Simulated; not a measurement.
**CdIn2: a trial structure relaxed**

Where does CdIn2 go from the start given, AlB2 type (P6/mmm, No. 191)?

Computed with an electronic-structure code (DFT r2SCAN, scalar-relativistic, plane waves, PAW, unless a step's input says otherwise).

**1. The system as given**

Symmetry: P6/mmm, No. 191, hexagonal system. Conventional cell: a = 4.170 Å, b = 4.170 Å, c = 4.502 Å, α = 90.00°, β = 90.00°, γ = 120.00°. Around Cd (site symmetry 6/mmm) lie 12 In at 3.30 Å. In (site symmetry -6m2) has 3 In at 2.41 Å as nearest neighbours.

Coordinates:

```
CELL_PARAMETERS angstrom
4.16973 0.00000 0.00000
-2.08486 3.61109 0.00000
0.00000 0.00000 4.50220
ATOMIC_POSITIONS crystal
Cd 0.00000 0.00000 0.00000
In 0.33333 0.66667 0.50000
In 0.66667 0.33333 0.50000
```

**2. Probe: one point at the start**

input.yaml reads:

```yaml
crystal:
  lattice:
    - [4.1697294248, 0.0, 0.0]
    - [-2.0848647124, 3.6110916088, 0.0]
    - [0.0, 0.0, 4.5021995451]
  atoms:
    - { symbol: Cd, position: [0.0, 0.0, 0.0] }
    - { symbol: In, position: [0.3333333333, 0.6666666667, 0.5] }
    - { symbol: In, position: [0.6666666667, 0.3333333333, 0.5] }
basis:
  ecutwfc: 500
kpoints:
  mp_grid: { grid: [6, 6, 4] }
hamiltonian:
  xc: r2scan
scf:
  occupations: { method: gaussian, width: 0.1 }
  lower_state_search: "off"
output:
  forces: true
  stress: true
  eigenvalues: true
```

Launch:

```sh
> dft run input.yaml --threads 1 --pin off --max-ram 2560MiB --backend cpu --events-out ev --progress --plain --runs-dir out
```

Standard output, cut to the lines that bear on the results:

```text
Warning: RAYON_NUM_THREADS=1 ignored (pool sized by the plan → 1); use --threads N
[...]
Pseudopotentials: kind: paw
Pseudopotential: Cd, paw, valence charge 20, recommended cutoff 500 eV (meta_gga), Cd.paw
Pseudopotential: In, paw, valence charge 13, recommended cutoff 500 eV (meta_gga), In.paw
Functional definition: r2SCAN
[...]
Crystal: 3 atoms, lattice volume = 67.791 Å³
Basis set: ecut = 500 eV, 1715 PW (Γ), exchange–correlation on 128×128×144 points (64 copies of the dense FFT grid, shifted against one another)
Bands: 28, of which v1, the nominal top of the filled ones, is band 23 counted from 1 (22 counted from 0)
Symmetry: 24 space group operations
[...]
SCF converged after 7 iterations
Free energy (F): -19489.204476 eV
[...]
E sigma→0 (E₀):  -19489.201817 eV
Entropy (-TS):   -0.005317 eV (-1.772 meV/atom)
Fermi energy:    12.883935 eV
[...]
--- Forces (eV/Å), atoms counted from 1 ---
  atom   1  Cd     0.00000000     0.00000000     0.00000000
  atom   2  In     0.00000000    -0.00000000     0.00000000
  atom   3  In     0.00000000     0.00000000     0.00000000
[...]
--- Stress (GPa, compression-positive) ---
       36.866931      -0.000000       0.000000
       -0.000000      36.866931       0.000000
        0.000000       0.000000       1.433225
  P = ⅓ Tr σ = 25.0557 GPa (250.557 kbar)
--- Band table (eV; the first three rows and the last of 21) ---
[... band rows left out ...]
[...]
```

Wall time 8.8 s (1 thread of Arm Neoverse V1, shared host); peak memory 0.51 GiB.

Read-out: pressure 25.1 GPa, largest force 0.00 eV/Å, gap on this mesh none (metal). With stress or forces this large, a rough relaxation on a coarse mesh goes ahead of the careful one.

**3. Coarse relaxation**

Edit input.yaml of step 2 so:

```diff
@@ -22 +22,6 @@
   eigenvalues: true
+relax:
+  adjacent_minimum: "off"
+  f_tol: 0.04
+  max_steps: 70
+  cell: { stress_tol: 0.4 }
```

Launch:

```sh
> dft run input.yaml --threads 1 --pin off --max-ram 2560MiB --backend cpu --events-out ev --progress --plain --runs-dir out
```

Standard output:

```text
Warning: RAYON_NUM_THREADS=1 ignored (pool sized by the plan → 1); use --threads N
Engine: dft, aarch64-unknown-linux-gnu
Pseudopotentials: kind: paw
Pseudopotential: Cd, paw, valence charge 20, recommended cutoff 500 eV (meta_gga), Cd.paw
Pseudopotential: In, paw, valence charge 13, recommended cutoff 500 eV (meta_gga), In.paw
Functional definition: r2SCAN
  parameter k0 = 0.174
  parameter k1 = 0.065
  parameter a1 = 4.9479
  exchange = r2scan_x(k0 = k0, k1 = k1, a1 = a1)
  correlation = r2scan_c
Crystal: 3 atoms, lattice volume = 67.791 Å³
Basis set: ecut = 500 eV, 1715 PW (Γ), exchange–correlation on 128×128×144 points (64 copies of the dense FFT grid, shifted against one another)
Bands: 28, of which v1, the nominal top of the filled ones, is band 23 counted from 1 (22 counted from 0)
Symmetry: 24 space group operations
Space group: P6/mmm (ITA 191), of the structure as read, at distance tolerance 4.1e-5 Å
k-points: 21 of 144
Non-local potential: Cd, projectors of the file, l = 0: 3, l = 1: 2, l = 2: 2, l = 3: 1
Non-local potential: In, projectors of the file, l = 0: 2, l = 1: 2, l = 2: 2, l = 3: 2
PAW form: soft (Blöchl's): semilocal exchange-correlation on the pseudo side does not see the compensation charge
PAW frozen core: Cd, regenerated for the run's functional (the file was generated under x = pbe(κ = 0.804, μ = 0.2195149727645171), c = pbe(β = 0.06672455060314922))
PAW frozen core: In, regenerated for the run's functional (the file was generated under x = pbe(κ = 0.804, μ = 0.2195149727645171), c = pbe(β = 0.06672455060314922))
PAW one-centre angular grid: Cd, 590 points (default); XC on 160 Gauss nodes
PAW one-centre angular grid: In, 590 points (default); XC on 289 of its mesh's 2783 points in the sphere
Initial density: superposition of atomic densities (neutral atoms: chi_scale 0, normalization atom), corrected by the library's trained network
Initial wavefunctions: pseudopotential atomic-orbital guess
Functional: x = r2scan, c = r2scan; τ floored in thin density (d = 2e-4 eV/Å³)
SCF iter   1: F=-19489.193648 eV  HF=-19489.174104 eV  |F-HF|=1.95e-2  |Δ(HF+E_count)|=         —  Δρ=7.49e-3  dr2=2.35e-2  dr2_τ=3.20e-2  ethr=1.77e-3  ⟨swp⟩=6.4  Hψ=2538  notcnv=0
preconditioner: auto → Resta (q_TF=auto, 2.558 Å⁻¹)  ε∞=4.0  [insulator: Δε(μ)=0.186 eV  Ē_g=16.080 eV  σ=0.100 eV  W_gap=0.72  n_scr=20 (ndim 8)  ℏωp=27.8 eV  f_vac=0.000  D(μ)=1.05/eV (n_scr^D=2)  ε∞_Penn≈4.0]
SCF iter   2: F=-19489.203375 eV  HF=-19489.203808 eV  |F-HF|=4.33e-4  |Δ(HF+E_count)|=   2.97e-2  Δρ=3.20e-3  dr2=3.86e-3  dr2_τ=4.62e-4  ethr=5.11e-5  ⟨swp⟩=2.0  Hψ=1329  notcnv=0  defer=13
SCF iter   3: F=-19489.204419 eV  HF=-19489.204266 eV  |F-HF|=1.53e-4  |Δ(HF+E_count)|=   4.58e-4  Δρ=7.65e-4  dr2=2.76e-4  dr2_τ=2.63e-5  ethr=8.39e-6  ⟨swp⟩=2.0  Hψ=1056  notcnv=0  defer=13
SCF iter   4: F=-19489.204466 eV  HF=-19489.204460 eV  |F-HF|=5.95e-6  |Δ(HF+E_count)|=   1.94e-4  Δρ=1.38e-4  dr2=1.59e-5  dr2_τ=5.27e-7  ethr=6.01e-7  ⟨swp⟩=2.5  Hψ=1009  notcnv=0  defer=13
SCF iter   5: F=-19489.204476 eV  HF=-19489.204476 eV  |F-HF|=1.74e-7  |Δ(HF+E_count)|=   1.61e-5  Δρ=3.08e-5  dr2=5.52e-7  dr2_τ=2.36e-8  ethr=3.46e-8  ⟨swp⟩=2.6  Hψ=1073  notcnv=0  defer=13
SCF iter   6: F=-19489.204476 eV  HF=-19489.204476 eV  |F-HF|=6.22e-8  |Δ(HF+E_count)|=   1.24e-7  Δρ=1.54e-5  dr2=1.03e-7  dr2_τ=9.29e-9  ethr=2.17e-10  ⟨swp⟩=8.5  Hψ=2847  notcnv=0
SCF iter   7: F=-19489.204476 eV  HF=-19489.204476 eV  |F-HF|=4.73e-11  |Δ(HF+E_count)|=   9.29e-9  Δρ=3.58e-6  dr2=7.09e-9  dr2_τ=2.41e-10  ethr=2.17e-10  ⟨swp⟩=4.0  Hψ=1816  notcnv=0
SCF 1 converged in 7 iterations: F = -19489.204476 eV  dr2 = 7.09e-9
relax step   1: F+E_penalty+E_count = -19489.20447614 eV  Δ(F+E_penalty+E_count) = +0.000e0 eV  max|allowed force component| = 6.785e-17 eV/Å  Δτ_max = 0.0000 Å  P = +25.056 GPa  Ω = 67.791 Å³  (7 SCF iters, dr2 threshold 1.00e-7 eV, accepted)
Crystal: 3 atoms, lattice volume = 74.561 Å³
Basis set: ecut = 500 eV, 1859 PW (Γ), exchange–correlation on 128×128×144 points (64 copies of the dense FFT grid, shifted against one another)
Initial density: handed on by an earlier stage of this run
Initial wavefunctions: those handed on with the density
iter 1 solved again at ethr=5.79e-5 eV; its pass at ethr=3.10e-3 eV (dr2=2.66e-2 eV) is discarded
SCF iter   1: F=-19490.325312 eV  HF=-19489.800596 eV  |F-HF|=5.25e-1  |Δ(HF+E_count)|=         —  Δρ=5.88e-3  dr2=2.66e-2  dr2_τ=4.00e-1  ethr=5.79e-5  ⟨swp⟩=1.2  Hψ=3689  notcnv=0
preconditioner: auto → Kerker (q_TF=auto, 2.517 Å⁻¹)  [metal: Δε(μ)=0.080 eV  Ē_g=15.483 eV  σ=0.100 eV  W_gap=0.40  n_scr=20 (ndim 8)  ℏωp=26.5 eV  f_vac=0.000  D(μ)=2.02/eV (n_scr^D=20)]
SCF iter   2: F=-19490.358742 eV  HF=-19490.358247 eV  |F-HF|=4.96e-4  |Δ(HF+E_count)|=   5.58e-1  Δρ=3.23e-3  dr2=7.83e-3  dr2_τ=1.86e-4  ethr=5.79e-5  ⟨swp⟩=2.0  Hψ=1261  notcnv=0
preconditioner: auto → Resta (q_TF=auto, 2.517 Å⁻¹)  ε∞=4.0  [insulator: Δε(μ)=0.170 eV  Ē_g=15.426 eV  σ=0.100 eV  W_gap=0.71  n_scr=20 (ndim 8)  ℏωp=26.5 eV  f_vac=0.000  D(μ)=1.09/eV (n_scr^D=2)  ε∞_Penn≈4.0]
SCF iter   3: F=-19490.359490 eV  HF=-19490.358910 eV  |F-HF|=5.80e-4  |Δ(HF+E_count)|=   6.63e-4  Δρ=1.92e-3  dr2=3.17e-3  dr2_τ=1.45e-4  ethr=1.70e-5  ⟨swp⟩=1.0  Hψ=728  notcnv=0
SCF iter   4: F=-19490.360107 eV  HF=-19490.360074 eV  |F-HF|=3.30e-5  |Δ(HF+E_count)|=   1.16e-3  Δρ=2.27e-4  dr2=2.71e-5  dr2_τ=3.11e-6  ethr=6.89e-6  ⟨swp⟩=2.0  Hψ=845  notcnv=0
SCF iter   5: F=-19490.360111 eV  HF=-19490.360106 eV  |F-HF|=5.63e-6  |Δ(HF+E_count)|=   3.16e-5  Δρ=8.97e-5  dr2=4.54e-6  dr2_τ=1.72e-7  ethr=5.90e-8  ⟨swp⟩=2.0  Hψ=1064  notcnv=0
SCF iter   6: F=-19490.360113 eV  HF=-19490.360112 eV  |F-HF|=7.84e-7  |Δ(HF+E_count)|=   6.85e-6  Δρ=3.69e-5  dr2=8.69e-7  dr2_τ=1.18e-8  ethr=9.86e-9  ⟨swp⟩=2.0  Hψ=962  notcnv=0
SCF iter   7: F=-19490.360113 eV  HF=-19490.360113 eV  |F-HF|=1.64e-8  |Δ(HF+E_count)|=   1.08e-6  Δρ=1.18e-5  dr2=1.01e-7  dr2_τ=7.12e-10  ethr=6.52e-10  ⟨swp⟩=7.0  Hψ=2630  notcnv=0
SCF 2 converged in 7 iterations: F = -19490.360113 eV  dr2 = 1.01e-7
relax step   2: F+E_penalty+E_count = -19490.36011350 eV  Δ(F+E_penalty+E_count) = -1.156e0 eV  max|allowed force component| = 1.665e-16 eV/Å  Δτ_max = 0.0000 Å  P = +12.810 GPa  Ω = 74.561 Å³  energy of the carried Pulay correction = -1.894e-3 eV  (7 SCF iters, dr2 threshold 3.00e-7 eV, accepted)
Crystal: 3 atoms, lattice volume = 80.384 Å³
Basis set: ecut = 500 eV, 2075 PW (Γ), exchange–correlation on 128×128×144 points (64 copies of the dense FFT grid, shifted against one another)
iter 1 solved again at ethr=3.12e-5 eV; its pass at ethr=3.10e-3 eV (dr2=1.43e-2 eV) is discarded
SCF iter   1: F=-19490.952596 eV  HF=-19490.543052 eV  |F-HF|=4.10e-1  |Δ(HF+E_count)|=         —  Δρ=4.46e-3  dr2=1.43e-2  dr2_τ=3.11e-1  ethr=3.12e-5  ⟨swp⟩=1.5  Hψ=3785  notcnv=0
preconditioner: auto → Kerker (q_TF=auto, 2.486 Å⁻¹)  [metal: Δε(μ)=0.074 eV  Ē_g=15.049 eV  σ=0.100 eV  W_gap=0.37  n_scr=20 (ndim 8)  ℏωp=25.5 eV  f_vac=0.000  D(μ)=1.85/eV (n_scr^D=8)]
SCF iter   2: F=-19490.978599 eV  HF=-19490.977542 eV  |F-HF|=1.06e-3  |Δ(HF+E_count)|=   4.34e-1  Δρ=2.06e-3  dr2=2.70e-3  dr2_τ=1.39e-4  ethr=3.11e-5  ⟨swp⟩=2.2  Hψ=1266  notcnv=0
preconditioner: auto → Resta (q_TF=auto, 2.486 Å⁻¹)  ε∞=3.9  [insulator: Δε(μ)=0.201 eV  Ē_g=15.011 eV  σ=0.100 eV  W_gap=0.70  n_scr=20 (ndim 8)  ℏωp=25.5 eV  f_vac=0.000  D(μ)=1.11/eV (n_scr^D=2)  ε∞_Penn≈3.9]
SCF iter   3: F=-19490.978893 eV  HF=-19490.978233 eV  |F-HF|=6.60e-4  |Δ(HF+E_count)|=   6.92e-4  Δρ=1.25e-3  dr2=1.18e-3  dr2_τ=4.72e-5  ethr=5.87e-6  ⟨swp⟩=1.2  Hψ=815  notcnv=0  defer=1
SCF iter   4: F=-19490.979075 eV  HF=-19490.979057 eV  |F-HF|=1.87e-5  |Δ(HF+E_count)|=   8.24e-4  Δρ=2.43e-4  dr2=4.42e-5  dr2_τ=3.41e-6  ethr=2.57e-6  ⟨swp⟩=2.0  Hψ=845  notcnv=0  defer=1
SCF iter   5: F=-19490.979103 eV  HF=-19490.979099 eV  |F-HF|=3.95e-6  |Δ(HF+E_count)|=   4.26e-5  Δρ=6.89e-5  dr2=3.12e-6  dr2_τ=1.24e-7  ethr=9.62e-8  ⟨swp⟩=2.0  Hψ=1040  notcnv=0  defer=1
SCF iter   6: F=-19490.979105 eV  HF=-19490.979104 eV  |F-HF|=3.82e-7  |Δ(HF+E_count)|=   5.05e-6  Δρ=1.95e-5  dr2=2.92e-7  dr2_τ=9.05e-9  ethr=6.52e-10  ⟨swp⟩=5.4  Hψ=3068  notcnv=0
SCF 3 converged in 6 iterations: F = -19490.979105 eV  dr2 = 2.92e-7
relax step   3: F+E_penalty+E_count = -19490.97910471 eV  Δ(F+E_penalty+E_count) = -6.190e-1 eV  max|allowed force component| = 5.551e-17 eV/Å  Δτ_max = 0.0000 Å  P = +5.064 GPa  Ω = 80.384 Å³  energy of the carried Pulay correction = -3.387e-3 eV  (6 SCF iters, dr2 threshold 3.00e-7 eV, accepted)
[... 11 lines left out ...]
relax step   4: F+E_penalty+E_count = -19491.29028164 eV  Δ(F+E_penalty+E_count) = -3.112e-1 eV  max|allowed force component| = 1.480e-16 eV/Å  Δτ_max = 0.0000 Å  P = +1.441 GPa  Ω = 82.511 Å³  energy of the carried Pulay correction = -3.906e-3 eV  (6 SCF iters, dr2 threshold 3.00e-7 eV, accepted)
[... 12 lines left out ...]
relax step   5: F+E_penalty+E_count = -19491.40979833 eV  Δ(F+E_penalty+E_count) = -1.195e-1 eV  max|allowed force component| = 9.869e-17 eV/Å  Δτ_max = 0.0000 Å  P = +0.222 GPa  Ω = 81.863 Å³  energy of the carried Pulay correction = -3.752e-3 eV  (7 SCF iters, dr2 threshold 3.00e-7 eV, accepted)
[... 11 lines left out ...]
relax step   6: F+E_penalty+E_count = -19491.42627431 eV  Δ(F+E_penalty+E_count) = -1.648e-2 eV  max|allowed force component| = 7.401e-17 eV/Å  Δτ_max = 0.0000 Å  P = +0.151 GPa  Ω = 81.037 Å³  energy of the carried Pulay correction = -3.553e-3 eV  (5 SCF iters, dr2 threshold 3.00e-7 eV, accepted)
Basis set: ecut = 500 eV, 2061 PW (Γ), exchange–correlation on 144×144×120 points (64 copies of the dense FFT grid, shifted against one another)
Initial wavefunctions: pseudopotential atomic-orbital guess (no wavefunctions were taken with the density)
iter 1 solved again at ethr=1.49e-7 eV; its pass at ethr=3.10e-3 eV (dr2=6.86e-5 eV) is discarded
SCF iter   1: F=-19491.435222 eV  HF=-19491.435105 eV  |F-HF|=1.17e-4  |Δ(HF+E_count)|=         —  Δρ=6.57e-4  dr2=5.54e-5  dr2_τ=3.51e-4  ethr=1.49e-7  ⟨swp⟩=3.0  Hψ=4018  notcnv=0
preconditioner: auto → Resta (q_TF=auto, 2.483 Å⁻¹)  ε∞=4.0  [insulator: Δε(μ)=0.168 eV  Ē_g=14.741 eV  σ=0.100 eV  W_gap=0.74  n_scr=20 (ndim 8)  ℏωp=25.4 eV  f_vac=0.000  D(μ)=0.57/eV (n_scr^D=0)  ε∞_Penn≈4.0]
SCF iter   2: F=-19491.435243 eV  HF=-19491.435217 eV  |F-HF|=2.69e-5  |Δ(HF+E_count)|=   1.11e-4  Δρ=3.28e-4  dr2=1.35e-5  dr2_τ=8.06e-6  ethr=1.20e-7  ⟨swp⟩=2.0  Hψ=1153  notcnv=0
SCF iter   3: F=-19491.435239 eV  HF=-19491.435238 eV  |F-HF|=9.53e-7  |Δ(HF+E_count)|=   2.14e-5  Δρ=5.77e-5  dr2=5.39e-7  dr2_τ=3.90e-7  ethr=2.93e-8  ⟨swp⟩=3.0  Hψ=1153  notcnv=0
SCF iter   4: F=-19491.435238 eV  HF=-19491.435238 eV  |F-HF|=4.04e-8  |Δ(HF+E_count)|=   2.22e-7  Δρ=6.45e-6  dr2=2.30e-8  dr2_τ=2.52e-9  ethr=1.17e-9  ⟨swp⟩=2.0  Hψ=1048  notcnv=0
SCF iter   5: F=-19491.435238 eV  HF=-19491.435238 eV  |F-HF|=8.43e-9  |Δ(HF+E_count)|=   4.07e-8  Δρ=2.70e-6  dr2=6.25e-9  dr2_τ=1.30e-10  ethr=4.17e-12  ⟨swp⟩=5.9  Hψ=2404  notcnv=0
SCF iter   6: F=-19491.435238 eV  HF=-19491.435238 eV  |F-HF|=5.09e-10  |Δ(HF+E_count)|=   1.02e-8  Δρ=6.92e-7  dr2=5.60e-10  dr2_τ=1.00e-11  ethr=4.17e-12  ⟨swp⟩=5.1  Hψ=1924  notcnv=0
SCF 7 converged in 6 iterations: F = -19491.435238 eV  dr2 = 5.60e-10
relax step   7: F+E_penalty+E_count = -19491.43523822 eV  Δ(F+E_penalty+E_count) = -8.964e-3 eV  max|allowed force component| = 7.093e-17 eV/Å  Δτ_max = 0.0000 Å  P = +0.170 GPa  Ω = 81.037 Å³  stress off target by 3.03e-1 GPa  SCF on the basis re-selected at this cell (its energy is not comparable with the rows above)  (6 SCF iters)
basis re-selected at this cell: Δ(F+E_penalty+E_count) = -8.964e-3 eV, ΔP = +0.019 GPa vs the last step (what re-selecting the basis moved, of the pressure what is left beyond the Pulay correction that the steps carried, after the strain that the cell walked since its last selection, with what the two solves' SCF thresholds leave and, on support functions, any second-order correction that the steps lacked; it is no measure of the basis error at this ecutwfc). The dense FFT grid was sized anew with the basis: this SCF ran on 36×36×30 points, the steps before it on 32×32×36, so part of this shift can come from that change (see relax.cell in the input reference). This SCF's stress stands 3.03e-1 GPa from its target on what of the cell is left free (relax.cell.stress_tol is 4.00e-1 GPa) and its largest allowed force component is 7.09e-17 eV/Å (relax.f_tol is 4.00e-2 eV/Å): within both
SCF converged after 6 iterations
Free energy (F): -19491.435238 eV
Harris-Foulkes:  -19491.435238 eV  (|F-HF|=5.09e-10)
Internal energy: -19491.432366 eV  (E = F + TS)
E sigma→0 (E₀):  -19491.433802 eV
Entropy (-TS):   -0.002872 eV (-0.957 meV/atom)
Fermi energy:    10.095575 eV
--- Per-component energies (eV) ---
  E_band       = -566.806743
  E_kinetic    = 989.190826
  E_local      = -5745.853873  (includes V_loc(G=0)·N_el)
  E_nonlocal   = 766.286554
  E_hartree    = 2515.207506
  E_xc         = -570.844529
  E_vxc        = -460.822983  (∫ρ·V_xc dr)
  E_paw        = -12469.630791  (= ΣΔE_a)
  E_vpaw       = -1178.876317  (= ΣTr[D̂ρ^β])
  E_aug_tail   = 0.000021  (compensation charges beyond the density's cutoff)
  E_vtau       = 32.854666  (kinetic-family band-sum trace: ∫τ·v_τ [+ j·A + Jᵃ·Aᵃ] dr)
  E_ewald      = -4977.154402
  E_core_change = 1.366321  (= ΣΔE_core)
  E_smearing   = -0.002872  (= −TS)
  E_closure    = 0.000000  (closes the sum)
  Σ components = -19491.435238   (vs F -19491.435238, Δ=0.00e0)
--- Forces (eV/Å), atoms counted from 1 ---
  atom   1  Cd     0.00000000     0.00000000     0.00000000
  atom   2  In     0.00000000    -0.00000000     0.00000000
  atom   3  In     0.00000000     0.00000000     0.00000000
  max |Σ_I F_I| component: 2.78e-17 eV/Å
--- Stress (GPa, compression-positive) ---
        0.303020       0.000000       0.000000
       -0.000000       0.303020       0.000000
        0.000000       0.000000      -0.095646
  P = ⅓ Tr σ = 0.1701 GPa (1.701 kbar)
--- Band table (eV; the first three rows and the last of 21) ---
  k-point 0: bands = ["-95.5816", "-55.7264", "-55.7217", "-55.7217", "-5.4174", "-5.2532", "-5.2532", "-5.2166", "-5.2166", "-4.9965", "-4.9965", "-4.9421", "-4.9316", "-4.9316", "0.7709", "0.9701", "1.0194", "1.0194", "1.1030", "1.1030", "9.8617", "10.1587", "10.1587", "10.5361", "11.2907", "11.2907", "11.4694", "15.7751"]
  k-point 1: bands = ["-95.5816", "-55.7268", "-55.7217", "-55.7217", "-5.3842", "-5.2528", "-5.2528", "-5.2387", "-5.2387", "-4.9966", "-4.9966", "-4.9418", "-4.9418", "-4.8961", "1.0428", "1.0485", "1.0485", "1.0572", "1.0572", "1.4060", "7.5978", "10.4367", "10.5245", "10.5245", "12.0903", "12.0903", "12.2267", "16.0290"]
  k-point 2: bands = ["-95.5816", "-55.7271", "-55.7216", "-55.7216", "-5.3512", "-5.2638", "-5.2638", "-5.2492", "-5.2492", "-4.9964", "-4.9964", "-4.9522", "-4.9522", "-4.8498", "1.0126", "1.0126", "1.0772", "1.0772", "1.1250", "2.5282", "5.2406", "10.9908", "10.9908", "11.6474", "13.4534", "13.9178", "14.2056", "14.2056"]
  k-point 20: bands = ["-95.5816", "-55.7271", "-55.7217", "-55.7217", "-5.5660", "-5.3401", "-5.3401", "-5.3221", "-5.1153", "-5.1153", "-4.9005", "-4.8591", "-4.8591", "-4.6119", "0.8738", "0.8738", "1.0650", "1.0650", "1.1769", "5.4057", "5.4057", "7.2627", "8.2797", "8.6325", "8.6325", "15.5505", "15.9968", "15.9968"]
--- Relaxed structure (6 steps of the walk, 6 accepted, 1 SCFs on fresh bases) ---
  F+E_penalty+E_count = -19491.43523822 eV   max|allowed force component| = 7.093e-17 eV/Å   (the final SCF, on the basis selected at the relaxed cell)
  cell:  # Å, volume = 81.0371 Å³
    - [4.912757641831889, -4.464220573462849e-33, 0.0]
    - [-2.4563788209159445, 4.2545729204625475, 0.0]
    - [0.0, 0.0, 3.8770624007024566]
  atoms:
    - { symbol: Cd, position: [1.928484953792196e-34, 5.9259702944673736e-36, 0.0] }
    - { symbol: In, position: [0.3333333333333333, 0.6666666666666666, 0.4999999999999999] }
    - { symbol: In, position: [0.6666666666666666, 0.3333333333333333, 0.4999999999999999] }
```

It took 62 s on 1 thread of Arm Neoverse V1, shared host; peak memory 0.55 GiB.

Step by step:

```csv
step,energy from step 1 (eV/cell),largest force component (eV/Å),pressure (GPa),volume (Å³)
1,0.0000,0.0000,25.06,67.79
2,-1.1556,0.0000,12.81,74.56
3,-1.7746,0.0000,5.06,80.38
4,-2.0858,0.0000,1.44,82.51
5,-2.2053,0.0000,0.22,81.86
6,-2.2218,0.0000,0.15,81.04
7,-2.2308,0.0000,0.17,81.04
```

Step 1 is the start. Step 7 repeats the geometry before it on a plane-wave basis chosen anew for that cell, so its energy need not be comparable with the rows above.

|  | before | after | change |
| --- | --- | --- | --- |
| a (Å) | 4.170 | 4.913 | +17.8 % |
| b (Å) | 4.170 | 4.913 | +17.8 % |
| c (Å) | 4.502 | 3.877 | -13.9 % |
| volume (Å³/atom) | 22.60 | 27.01 | +19.5 % |
| shortest distance (Å) | 2.407 | 2.836 | +17.8 % |
| space group (0.01 Å) | P6/mmm | P6/mmm | same |

Forces and stress were held to the start's 24 operations: a distortion of lower symmetry was not tested.

(Continued in part 2 of 3.)
